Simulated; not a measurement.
# MnW2: a trial structure relaxed

Where does MnW2 go from the start given, Cu2Sb type (P4/nmm, No. 129)?

Program: an electronic-structure code. Level of theory: DFT PBE, scalar-relativistic, plane waves, PAW. These are calculated values, not measurements.

1 further run of the same task is left out (it didn't finish).

## Step 1: The structure to begin with

Symmetry: P4/nmm, No. 129, tetragonal system. The conventional cell has a = 3.794 Å, b = 3.794 Å, c = 5.790 Å, α = 90.00°, β = 90.00°, γ = 90.00°. Mn (site symmetry 4mm) has 9 W at 2.49 to 2.69 Å as nearest neighbours. W (site symmetry -4m2) has 8 W at 2.46 to 2.68 Å and 4 Mn at 2.57 Å as nearest neighbours. Around W (site symmetry 4mm) lie 4 W at 2.46 Å and 5 Mn at 2.49 to 2.69 Å.

Coordinates:

```
Mn W
1.0
     3.79442    0.00000    0.00000
     0.00000    3.79442    0.00000
     0.00000    0.00000    5.78954
Mn W
2 4
Direct
  0.00000 0.50000 0.70000
  0.50000 0.00000 0.30000
  0.00000 0.00000 0.00000
  0.50000 0.50000 0.00000
  0.00000 0.50000 0.27000
  0.50000 0.00000 0.73000
```

## Step 2: A first look at the start

input.yaml reads:

```yaml
crystal:
  lattice:
    - [3.7944227915, 0.0, 0.0]
    - [0.0, 3.7944227915, 0.0]
    - [0.0, 0.0, 5.7895363784]
  atoms:
    - { symbol: Mn, position: [0.0, 0.5, 0.7], spin: 4.0 }
    - { symbol: Mn, position: [0.5, 0.0, 0.3], spin: 4.0 }
    - { symbol: W, position: [0.0, 0.0, 0.0] }
    - { symbol: W, position: [0.5, 0.5, 0.0] }
    - { symbol: W, position: [0.0, 0.5, 0.27] }
    - { symbol: W, position: [0.5, 0.0, 0.73] }
basis:
  ecutwfc: 420
kpoints:
  mp_grid: { grid: [6, 6, 4] }
hamiltonian:
  xc: pbe
scf:
  occupations: { method: gaussian, width: 0.1 }
  lower_state_search: "off"
output:
  forces: true
  stress: true
  eigenvalues: true
  populations: true
magnetization:
  spin_polarized: true
```

On the command line:

```console
> dft run input.yaml --threads 1 --pin off --max-ram 2560MiB --backend cpu --events-out ev --progress --plain --runs-dir out
```

The log of the run, shortened:

```text
Warning: RAYON_NUM_THREADS=1 ignored (pool sized by the plan → 1); use --threads N
[...]
Pseudopotentials: kind: paw
Pseudopotential: Mn, paw, valence charge 15, recommended cutoff 420 eV (normal), Mn.paw
Pseudopotential: W, paw, valence charge 14, recommended cutoff 420 eV (normal), W.paw
Functional definition: PBE
[...]
Crystal: 6 atoms, lattice volume = 83.356 Å³
Basis set: ecut = 420 eV, 1611 PW (Γ), exchange–correlation on 54×54×80 points (8 copies of the dense FFT grid, shifted against one another)
Bands: 57, of which v1, the nominal top of the filled ones, is band 43 counted from 1 (42 counted from 0)
Symmetry: 16 space group operations
Space group: P4/nmm (ITA 129), of the structure as read, at distance tolerance 4.4e-5 Å
[...]
  atom   3  W      0.00000000     0.00000000    -0.00000000
  atom   4  W      0.00000000     0.00000000     0.00000000
  atom   5  W      0.00000000     0.00000000     7.15353741
  atom   6  W      0.00000000     0.00000000    -7.15353741
[...]
--- Stress (GPa, compression-positive) ---
       59.766463       0.000000       0.000000
        0.000000      59.766463       0.000000
        0.000000       0.000000      53.807256
  P = ⅓ Tr σ = 57.7801 GPa (577.801 kbar)
--- Band table (eV; the first three rows and the last of 60) ---
[...]
--- Löwdin populations: 6 sites ---
  site symbol       q [e]    m [muB]
     0     Mn     14.7947     1.4407
     1     Mn     14.7947     1.4407
     2      W     13.9562     0.0232
     3      W     13.9562     0.0232
     4      W     13.9541    -0.0568
     5      W     13.9541    -0.0568
  spilling = 0.006862 (of n_electrons = 86.000000)
```

Wall time 33 s (1 thread of Arm Neoverse V1, shared host); peak memory 0.48 GiB.

Site by site:

| atom | moment in the atom's sphere (μB) | Löwdin electrons |
| --- | --- | --- |
| Mn1 | 1.35 | 14.79 |
| Mn2 | 1.35 | 14.79 |
| W3 | 0.01 | 13.96 |
| W4 | 0.01 | 13.96 |
| W5 | -0.02 | 13.95 |
| W6 | -0.02 | 13.95 |

The Löwdin counts miss 0.59 of the 86 electrons, which the atomic orbitals do not span, so they are no charges.

Read-out: pressure 57.8 GPa, largest force 7.15 eV/Å, gap on this mesh none (metal). Stress or forces are large, so a loose relaxation on a coarse mesh comes first.

## Step 3: A loose first relaxation

input.yaml, as its differences from that of step 2:

```diff
@@ -6,4 +6,4 @@
   atoms:
-    - { symbol: Mn, position: [0.0, 0.5, 0.7], spin: 4.0 }
-    - { symbol: Mn, position: [0.5, 0.0, 0.3], spin: 4.0 }
+    - { symbol: Mn, position: [0.0, 0.5, 0.7], spin: 1.49 }
+    - { symbol: Mn, position: [0.5, 0.0, 0.3], spin: 1.49 }
     - { symbol: W, position: [0.0, 0.0, 0.0] }
@@ -15,3 +15,3 @@
 kpoints:
-  mp_grid: { grid: [6, 6, 4] }
+  mp_grid: { grid: [4, 4, 4] }
 hamiltonian:
@@ -28 +28,6 @@
   spin_polarized: true
+relax:
+  adjacent_minimum: "off"
+  f_tol: 0.04
+  max_steps: 70
+  cell: { stress_tol: 0.4 }
```

On the command line:

```console
> dft run input.yaml --threads 1 --pin off --max-ram 2560MiB --backend cpu --events-out ev --progress --plain --runs-dir out
```

The log of the run:

```text
Warning: RAYON_NUM_THREADS=1 ignored (pool sized by the plan → 1); use --threads N
Engine: dft, aarch64-unknown-linux-gnu
[... 4 set-up lines as earlier in the session ...]
  parameter kappa = 0.804
  parameter beta = 0.06672455060314922
  exchange = pbe_x(kappa = kappa, mu = beta*pi^2/3)
  correlation = pbe_c(beta = beta)
Crystal: 6 atoms, lattice volume = 83.356 Å³
Basis set: ecut = 420 eV, 1611 PW (Γ), exchange–correlation on 54×54×80 points (8 copies of the dense FFT grid, shifted against one another)
Bands: 54, of which v1, the nominal top of the filled ones, is band 43 counted from 1 (42 counted from 0)
[... 2 set-up lines as earlier in the session ...]
Magnetic group: BNS 129.411 (UNI 1071), of the structure as read, at distance tolerance 4.4e-5 Å
k-points: 18 of 64
Non-local potential: Mn, projectors of the file, l = 0: 3, l = 1: 2, l = 2: 3, l = 3: 1
Non-local potential: W, projectors of the file, l = 0: 3, l = 1: 2, l = 2: 2, l = 3: 1
PAW form: soft (Blöchl's): semilocal exchange-correlation on the pseudo side does not see the compensation charge
PAW one-centre angular grid: Mn, 590 points (default); XC on 64 Gauss nodes
PAW one-centre angular grid: W, 590 points (default); XC on 64 Gauss nodes
Initial density: superposition of atomic densities (chi_scale 0.1, normalization cell, long waves kept (reshape's long-wave potential 0.02 eV rms))
Starting moments: Σ|m| = 2.98 μB on 2 of 6 sites
Initial wavefunctions: pseudopotential atomic-orbital guess
Functional: x = pbe(κ = 0.804, μ = 0.2195149727645171), c = pbe(β = 0.06672455060314922)
SCF iter   1: F=—  HF=-49334.700690 eV  |F-HF|=—  |Δ(HF+E_count)|=         —  Δρ=1.64e-1 (↑1.11e-1 ↓1.64e-1)  dr2=8.43e1  dr2_m=6.48e-1  M=1.824 μB ∫|m|=2.037 μB  β_m=0.30  ethr=3.10e-3  ⟨swp⟩=5.9  Hψ=6708  notcnv=0
preconditioner: auto → Kerker (q_TF=auto, 2.743 Å⁻¹)  [metal: Δε(μ)=0.054 eV  Ē_g=5.331 eV  σ=0.100 eV  W_gap=0.29  n_scr=36 (ndim 8)  ℏωp=25.1 eV  f_vac=0.000  D(μ)=5.61/eV (n_scr^D=58)]
spin=Collinear: Kerker preconditioning applied to the charge; magnetization (m = ρ↑ − ρ↓) channel mixes plain (no charge-response kernel on spin).
SCF iter   2: F=—  HF=-49332.934451 eV  |F-HF|=—  |Δ(HF+E_count)|=    1.77e0  Δρ=1.55e-1 (↑1.55e-1 ↓1.02e-1)  dr2=5.48e1  dr2_m=5.94e-1  M=1.830 μB ∫|m|=1.995 μB  β_m=0.30  ethr=3.10e-3  ⟨swp⟩=4.0  Hψ=4684  notcnv=0  defer=106
SCF iter   3: F=—  HF=-49329.020918 eV  |F-HF|=—  |Δ(HF+E_count)|=    3.91e0  Δρ=2.53e-2 (↑2.53e-2 ↓2.32e-2)  dr2=1.85e0  dr2_m=1.40e-2  M=2.403 μB ∫|m|=2.521 μB  β_m=1.00  ethr=3.10e-3  ⟨swp⟩=3.4  Hψ=4046  notcnv=0  defer=156
SCF iter   4: F=—  HF=-49328.697868 eV  |F-HF|=—  |Δ(HF+E_count)|=   3.23e-1  Δρ=3.15e-2 (↑3.15e-2 ↓1.72e-2)  dr2=1.68e0  dr2_m=4.34e-2  M=2.593 μB ∫|m|=2.757 μB  β_m=1.00  ethr=2.15e-3  ⟨swp⟩=3.1  Hψ=4041  notcnv=0  defer=157
SCF iter   5: F=—  HF=-49328.522522 eV  |F-HF|=—  |Δ(HF+E_count)|=   1.75e-1  Δρ=1.63e-2 (↑1.43e-2 ↓1.63e-2)  dr2=9.75e-1  dr2_m=2.12e-3  M=2.661 μB ∫|m|=2.839 μB  β_m=1.00  ethr=1.95e-3  ⟨swp⟩=2.6  Hψ=2722  notcnv=0  defer=149
SCF iter   6: F=—  HF=-49328.482887 eV  |F-HF|=—  |Δ(HF+E_count)|=   3.96e-2  Δρ=1.16e-2 (↑1.16e-2 ↓6.09e-3)  dr2=2.48e-1  dr2_m=6.36e-3  M=2.721 μB ∫|m|=2.921 μB  β_m=1.00  ethr=1.13e-3  ⟨swp⟩=2.0  Hψ=2477  notcnv=0  defer=151
SCF iter   7: F=—  HF=-49328.467591 eV  |F-HF|=—  |Δ(HF+E_count)|=   1.53e-2  Δρ=3.09e-3 (↑3.09e-3 ↓1.46e-3)  dr2=6.15e-3  dr2_m=2.16e-3  M=2.762 μB ∫|m|=2.972 μB  β_m=1.00  ethr=2.89e-4  ⟨swp⟩=2.0  Hψ=2294  notcnv=0  defer=151
SCF iter   8: F=—  HF=-49328.469762 eV  |F-HF|=—  |Δ(HF+E_count)|=   2.17e-3  Δρ=2.06e-3 (↑2.06e-3 ↓5.61e-4)  dr2=4.04e-3  dr2_m=9.80e-4  M=2.794 μB ∫|m|=3.015 μB  β_m=0.30  ethr=7.15e-6  ⟨swp⟩=2.5  Hψ=3246  notcnv=0  defer=151
Mixer restart at iter 8: flushing history
spin-set hold released at iteration 8 (site moments contracting): the magnetisation degrees of freedom join the quasi-Newton model from the next iteration; the mixer history was flushed
SCF iter   9: F=—  HF=-49328.473327 eV  |F-HF|=—  |Δ(HF+E_count)|=   3.57e-3  Δρ=2.11e-3 (↑1.35e-3 ↓2.11e-3)  dr2=8.93e-4  dr2_m=2.16e-3  M=2.823 μB ∫|m|=3.048 μB  β_m=0.65  ethr=4.70e-6  ⟨swp⟩=1.6  Hψ=1959  notcnv=0  defer=151
SCF iter  10: F=—  HF=-49328.478139 eV  |F-HF|=—  |Δ(HF+E_count)|=   4.81e-3  Δρ=4.47e-3 (↑4.47e-3 ↓8.99e-4)  dr2=1.25e-2  dr2_m=5.25e-3  M=2.876 μB ∫|m|=3.113 μB  β_m=0.20  ethr=1.04e-6  ⟨swp⟩=2.0  Hψ=3388  notcnv=0  defer=151
SCF iter  11: F=—  HF=-49328.478958 eV  |F-HF|=—  |Δ(HF+E_count)|=   8.19e-4  Δρ=3.17e-3 (↑2.16e-3 ↓3.17e-3)  dr2=1.58e-3  dr2_m=5.35e-3  M=2.920 μB ∫|m|=3.164 μB  β_m=0.10  ethr=1.04e-6  ⟨swp⟩=2.0  Hψ=3327  notcnv=0  defer=151
SCF iter  12: F=—  HF=-49328.479462 eV  |F-HF|=—  |Δ(HF+E_count)|=   5.04e-4  Δρ=1.78e-3 (↑1.78e-3 ↓1.60e-3)  dr2=1.41e-4  dr2_m=2.13e-3  M=2.969 μB ∫|m|=3.227 μB  β_m=0.14  ethr=1.04e-6  ⟨swp⟩=2.0  Hψ=2470  notcnv=0  defer=151
SCF iter  13: F=—  HF=-49328.483320 eV  |F-HF|=—  |Δ(HF+E_count)|=   3.86e-3  Δρ=1.30e-3 (↑1.30e-3 ↓1.18e-3)  dr2=7.69e-5  dr2_m=1.14e-3  M=3.113 μB ∫|m|=3.402 μB  β_m=0.43  ethr=1.64e-7  ⟨swp⟩=3.0  Hψ=3949  notcnv=0  defer=151
SCF iter  14: F=—  HF=-49328.488712 eV  |F-HF|=—  |Δ(HF+E_count)|=   5.39e-3  Δρ=6.97e-4 (↑6.97e-4 ↓4.82e-4)  dr2=2.32e-4  dr2_m=2.22e-4  M=3.483 μB ∫|m|=3.873 μB  β_m=0.78  ethr=8.94e-8  ⟨swp⟩=4.0  Hψ=5028  notcnv=0  defer=151
SCF iter  15: F=—  HF=-49328.488828 eV  |F-HF|=—  |Δ(HF+E_count)|=   1.16e-4  Δρ=1.59e-4 (↑1.22e-4 ↓1.59e-4)  dr2=4.52e-5  dr2_m=6.37e-6  M=3.446 μB ∫|m|=3.824 μB  β_m=0.89  ethr=8.94e-8  ⟨swp⟩=2.1  Hψ=3132  notcnv=0  defer=150
SCF iter  16: F=—  HF=-49328.488847 eV  |F-HF|=—  |Δ(HF+E_count)|=   1.92e-5  Δρ=5.50e-5 (↑5.50e-5 ↓4.90e-5)  dr2=6.75e-6  dr2_m=7.94e-7  M=3.454 μB ∫|m|=3.835 μB  β_m=0.94  ethr=5.26e-8  ⟨swp⟩=2.0  Hψ=2480  notcnv=0  defer=150
SCF iter  17: F=—  HF=-49328.488849 eV  |F-HF|=—  |Δ(HF+E_count)|=   1.42e-6  Δρ=2.25e-5 (↑2.25e-5 ↓2.00e-5)  dr2=2.66e-6  dr2_m=1.42e-7  M=3.456 μB ∫|m|=3.836 μB  β_m=0.93  ethr=7.85e-9  ⟨swp⟩=2.0  Hψ=2464  notcnv=0  defer=150
SCF iter  18: F=—  HF=-49328.488849 eV  |F-HF|=—  |Δ(HF+E_count)|=   4.68e-8  Δρ=1.17e-5 (↑1.16e-5 ↓1.17e-5)  dr2=1.22e-7  dr2_m=8.17e-8  M=3.456 μB ∫|m|=3.836 μB  β_m=0.91  ethr=3.09e-9  ⟨swp⟩=2.0  Hψ=2355  notcnv=0  defer=150
SCF iter  19: F=—  HF=-49328.488849 eV  |F-HF|=—  |Δ(HF+E_count)|=   9.30e-8  Δρ=1.37e-5 (↑1.37e-5 ↓5.43e-6)  dr2=3.63e-7  dr2_m=1.63e-8  M=3.457 μB ∫|m|=3.837 μB  β_m=0.91  ethr=1.16e-10  ⟨swp⟩=11.2  Hψ=7808  notcnv=0
SCF iter  20: F=-49328.488849 eV  HF=-49328.488849 eV  |F-HF|=6.29e-9  |Δ(HF+E_count)|=   7.84e-9  Δρ=2.26e-6 (↑1.13e-6 ↓2.26e-6)  dr2=7.40e-9  dr2_m=3.44e-10  M=3.457 μB ∫|m|=3.838 μB  ethr=1.16e-10  ⟨swp⟩=2.8  Hψ=6045  notcnv=0
SCF 1 converged in 20 iterations: F = -49328.488849 eV  dr2 = 7.40e-9
relax step   1: F+E_penalty+E_count = -49328.48884883 eV  Δ(F+E_penalty+E_count) = +0.000e0 eV  max|allowed force component| = 6.904e0 eV/Å  Δτ_max = 0.0000 Å  P = +59.050 GPa  Ω = 83.356 Å³  (20 SCF iters, dr2 threshold 1.00e-7 eV, accepted)
[... from here on, the SCF cycles and remarks between the steps are left out ...]
relax step   2: F+E_penalty+E_count = -49331.87285495 eV  Δ(F+E_penalty+E_count) = -3.384e0 eV  max|allowed force component| = 2.119e0 eV/Å  Δτ_max = 0.1488 Å  P = +4.589 GPa  Ω = 95.047 Å³  energy of the carried Pulay correction = -5.670e-3 eV  (13 SCF iters, dr2 threshold 6.00e-7 eV, accepted)
relax step   3: F+E_penalty+E_count = -49332.21748221 eV  Δ(F+E_penalty+E_count) = -3.446e-1 eV  max|allowed force component| = 1.736e0 eV/Å  Δτ_max = 0.0863 Å  P = -2.888 GPa  Ω = 96.082 Å³  energy of the carried Pulay correction = -6.137e-3 eV  (15 SCF iters, dr2 threshold 6.00e-7 eV, accepted)
relax step   4: F+E_penalty+E_count = -49332.96787661 eV  Δ(F+E_penalty+E_count) = -7.504e-1 eV  max|allowed force component| = 1.208e0 eV/Å  Δτ_max = 0.1922 Å  P = -7.970 GPa  Ω = 95.123 Å³  energy of the carried Pulay correction = -5.705e-3 eV  (18 SCF iters, dr2 threshold 6.00e-7 eV, accepted)
relax step   5: F+E_penalty+E_count = -49333.30113431 eV  Δ(F+E_penalty+E_count) = -3.333e-1 eV  max|allowed force component| = 2.030e0 eV/Å  Δτ_max = 0.1955 Å  P = -0.580 GPa  Ω = 92.368 Å³  energy of the carried Pulay correction = -4.438e-3 eV  (13 SCF iters, dr2 threshold 6.00e-7 eV, accepted)
relax step   6: F+E_penalty+E_count = -49333.65414798 eV  Δ(F+E_penalty+E_count) = -3.530e-1 eV  max|allowed force component| = 4.062e-1 eV/Å  Δτ_max = 0.0695 Å  P = +14.716 GPa  Ω = 85.899 Å³  energy of the carried Pulay correction = -1.300e-3 eV  (12 SCF iters, dr2 threshold 6.00e-7 eV, accepted)
relax step   7: F+E_penalty+E_count = -49333.80612488 eV  Δ(F+E_penalty+E_count) = -1.520e-1 eV  max|allowed force component| = 3.304e-1 eV/Å  Δτ_max = 0.0294 Å  P = +3.753 GPa  Ω = 89.109 Å³  energy of the carried Pulay correction = -2.886e-3 eV  (11 SCF iters, dr2 threshold 6.00e-7 eV, accepted)
relax step   8: F+E_penalty+E_count = -49333.91982458 eV  Δ(F+E_penalty+E_count) = -1.137e-1 eV  max|allowed force component| = 2.740e-1 eV/Å  Δτ_max = 0.0316 Å  P = -1.829 GPa  Ω = 90.571 Å³  energy of the carried Pulay correction = -3.589e-3 eV  (13 SCF iters, dr2 threshold 6.00e-7 eV, accepted)
relax step   9: F+E_penalty+E_count = -49333.93878026 eV  Δ(F+E_penalty+E_count) = -1.896e-2 eV  max|allowed force component| = 5.132e-2 eV/Å  Δτ_max = 0.0245 Å  P = +0.325 GPa  Ω = 89.643 Å³  energy of the carried Pulay correction = -3.144e-3 eV  (12 SCF iters, dr2 threshold 6.00e-7 eV, accepted)
relax step  10: F+E_penalty+E_count = -49333.93898783 eV  Δ(F+E_penalty+E_count) = -2.076e-4 eV  max|allowed force component| = 1.221e-2 eV/Å  Δτ_max = 0.0039 Å  P = -0.070 GPa  Ω = 89.761 Å³  energy of the carried Pulay correction = -3.201e-3 eV  (11 SCF iters, dr2 threshold 1.65e-7 eV, accepted)
relax step  11: F+E_penalty+E_count = -49333.95735676 eV  Δ(F+E_penalty+E_count) = -1.837e-2 eV  max|allowed force component| = 1.411e-2 eV/Å  Δτ_max = 0.0000 Å  P = +0.254 GPa  Ω = 89.761 Å³  stress off target by 8.56e-1 GPa  SCF on the basis re-selected at this cell (its energy is not comparable with the rows above)  (7 SCF iters)
relax step  12: F+E_penalty+E_count = -49333.95830164 eV  Δ(F+E_penalty+E_count) = -9.449e-4 eV  max|allowed force component| = 4.447e-3 eV/Å  Δτ_max = 0.0013 Å  P = +0.030 GPa  Ω = 89.798 Å³  energy of the carried Pulay correction = -1.062e-5 eV  (11 SCF iters, dr2 threshold 6.00e-7 eV, accepted)
relax step  13: F+E_penalty+E_count = -49333.95831233 eV  Δ(F+E_penalty+E_count) = -1.069e-5 eV  max|allowed force component| = 4.417e-3 eV/Å  Δτ_max = 0.0000 Å  P = +0.030 GPa  Ω = 89.798 Å³  stress off target by 3.44e-2 GPa  SCF on the basis re-selected at this cell (its energy is not comparable with the rows above)  (4 SCF iters)
basis re-selected at this cell: Δ(F+E_penalty+E_count) = -1.069e-5 eV, ΔP = -0.000 GPa vs the last step (what re-selecting the basis moved, of the pressure what is left beyond the Pulay correction that the steps carried, after the strain that the cell walked since its last selection, with what the two solves' SCF thresholds leave and, on support functions, any second-order correction that the steps lacked; it is no measure of the basis error at this ecutwfc). This SCF's stress stands 3.44e-2 GPa from its target on what of the cell is left free (relax.cell.stress_tol is 4.00e-1 GPa) and its largest allowed force component is 4.42e-3 eV/Å (relax.f_tol is 4.00e-2 eV/Å): within both
SCF converged after 4 iterations
Magnetization: 0.0000 μB (43.0000 up, 43.0000 down)
Absolute magnetization: 0.0001 μB (∫|ρ↑−ρ↓|, with the PAW one-centre terms)
Spin contamination: 0.0000 ħ² per cell (⟨S²⟩ above its minimum at these occupations)
Per-site moments (μB) at R_I (Å): [(1.9163275153308825e-5, 0.9694363978031084), (1.916327515343713e-5, 0.9694363978031079), (-2.316648933814657e-6, 1.0698507299350162), (-2.3166489335722855e-6, 1.0698507299350162), (-3.8755967037927096e-6, 0.9694363978031084), (-3.875596703923413e-6, 0.9694363978031079)]
Free energy (F): -49333.958312 eV
Harris-Foulkes:  -49333.958312 eV  (|F-HF|=7.28e-12)
Internal energy: -49333.936636 eV  (E = F + TS)
E sigma→0 (E₀):  -49333.947474 eV
Entropy (-TS):   -0.021676 eV (-3.613 meV/atom)
Fermi energy:    20.415291 eV
--- Per-component energies (eV) ---
  E_band       = -732.939707
  E_kinetic    = 2414.997089
  E_local      = -6300.076463  (includes V_loc(G=0)·N_el)
  E_nonlocal   = 479.162186
  E_hartree    = 2504.711373
  E_xc         = -1296.802101
  E_vxc        = -1248.709110  (∫ρ·V_xc dr)
  E_paw        = -36844.009872  (= ΣΔE_a)
  E_vpaw       = -1087.735876  (= ΣTr[D̂ρ^β])
  E_aug_tail   = -0.000257  (compensation charges beyond the density's cutoff)
  E_ewald      = -10291.918591
  E_smearing   = -0.021676  (= −TS)
  E_closure    = -0.000000  (closes the sum)
  Σ components = -49333.958312   (vs F -49333.958312, Δ=0.00e0)
--- Forces (eV/Å), atoms counted from 1 ---
  atom   1  Mn     0.00000000     0.00000000    -0.00266010
  atom   2  Mn     0.00000000     0.00000000     0.00266010
  atom   3  W      0.00000000     0.00000000     0.00000000
  atom   4  W      0.00000000     0.00000000     0.00000000
  atom   5  W      0.00000000     0.00000000    -0.00441740
  atom   6  W      0.00000000     0.00000000     0.00441740
  max |Σ_I F_I| component: 0.00e0 eV/Å
--- Stress (GPa, compression-positive) ---
        0.034434       0.000000       0.000000
        0.000000       0.034434       0.000000
        0.000000       0.000000       0.021802
  P = ⅓ Tr σ = 0.0302 GPa (0.302 kbar)
--- Band table (eV; the first three rows and the last of 36) ---
  k-point 0 ↑: bands = ["-58.3990", "-58.3973", "-53.5290", "-53.5134", "-53.2231", "-52.9917", "-27.2395", "-27.2389", "-27.1586", "-27.1586", "-27.1545", "-27.1545", "-18.0868", "-18.0868", "-17.7865", "-17.7865", "-17.7812", "-17.7100", "-17.6896", "-17.6896", "-17.3584", "-17.2049", "-16.8147", "-16.8147", "11.6435", "14.3729", "14.4579", "15.7522", "15.8353", "16.0463", "16.9529", "16.9529", "17.7097", "18.0252", "18.0252", "18.1138", "18.4944", "18.5721", "19.0618", "19.7630", "20.1692", "20.1692", "20.8221", "21.0705", "21.0705", "21.5830", "22.6921", "23.1132", "23.3951", "23.4311", "23.8892", "23.8892", "24.3091", "24.3344"]
[... 3 lines left out ...]
--- Relaxed structure (11 steps of the walk, 11 accepted, 2 SCFs on fresh bases) ---
  F+E_penalty+E_count = -49333.95831233 eV   max|allowed force component| = 4.417e-3 eV/Å   (the final SCF, on the basis selected at the relaxed cell)
  cell:  # Å, volume = 89.7985 Å³
    - [3.6678725139123762, 4.548243815363261e-34, 0.0]
    - [4.548243815363261e-34, 3.6678725139123762, 0.0]
    - [0.0, 0.0, 6.6748334369315705]
  atoms:
    - { symbol: Mn, position: [-7.957195571341415e-35, 0.5, 0.7157661813206416] }
    - { symbol: Mn, position: [0.5, 1.208119061828248e-34, 0.2842338186793584] }
    - { symbol: W, position: [-3.4287317794118994e-34, 1.0812269065377536e-34, 0.0] }
    - { symbol: W, position: [0.5, 0.5, 0.0] }
    - { symbol: W, position: [3.4868906839200423e-34, 0.5, 0.3636751718048421] }
    - { symbol: W, position: [0.5, -1.2424856872194238e-35, 0.6363248281951578] }
--- Löwdin populations: 6 sites ---
  site symbol       q [e]    m [muB]
     0     Mn     14.8264     0.0000
     1     Mn     14.8264     0.0000
     2      W     13.9215    -0.0000
     3      W     13.9215    -0.0000
     4      W     13.8203    -0.0000
     5      W     13.8203    -0.0000
  spilling = 0.010042 (of n_electrons = 86.000000)
```

Wall time 3.8 min (1 thread of Arm Neoverse V1, shared host); peak memory 0.46 GiB.

Step by step:

| step | energy from step 1 (eV/cell) | largest force component (eV/Å) | pressure (GPa) | volume (Å³) |
| --- | --- | --- | --- | --- |
| 1 | 0.0000 | 6.9036 | 59.05 | 83.36 |
| 2 | -3.3840 | 2.1185 | 4.59 | 95.05 |
| 3 | -3.7286 | 1.7361 | -2.89 | 96.08 |
| 4 | -4.4790 | 1.2079 | -7.97 | 95.12 |
| 5 | -4.8123 | 2.0301 | -0.58 | 92.37 |
| 6 | -5.1653 | 0.4062 | 14.72 | 85.90 |
| 7 | -5.3173 | 0.3304 | 3.75 | 89.11 |
| 8 | -5.4310 | 0.2740 | -1.83 | 90.57 |
| 9 | -5.4499 | 0.0513 | 0.33 | 89.64 |
| 10 | -5.4501 | 0.0122 | -0.07 | 89.76 |
| 11 | -5.4685 | 0.0141 | 0.25 | 89.76 |
| 12 | -5.4695 | 0.0044 | 0.03 | 89.80 |
| 13 | -5.4695 | 0.0044 | 0.03 | 89.80 |

Step 1 is the start. Steps 11, 13 each repeat the geometry before them on a plane-wave basis chosen anew, so the energy can jump there without any move.

|  | before | after | change |
| --- | --- | --- | --- |
| a (Å) | 3.794 | 3.668 | -3.3 % |
| b (Å) | 3.794 | 3.668 | -3.3 % |
| c (Å) | 5.790 | 6.675 | +15.3 % |
| volume (Å³/atom) | 13.89 | 14.97 | +7.7 % |
| shortest distance (Å) | 2.458 | 2.350 | -4.4 % |
| space group (0.01 Å) | P4/nmm | P4/nmm | same |

The run keeps the 16 symmetry operations of the start, so it could not have lowered the symmetry.

Site by site:

| atom | Löwdin electrons |
| --- | --- |
| Mn1 | 14.83 |
| Mn2 | 14.83 |
| W3 | 13.92 |
| W4 | 13.92 |
| W5 | 13.82 |
| W6 | 13.82 |

The Löwdin counts miss 0.86 of the 86 electrons, which the atomic orbitals do not span, so they are no charges.

(Part 1 of 3 ends here.)
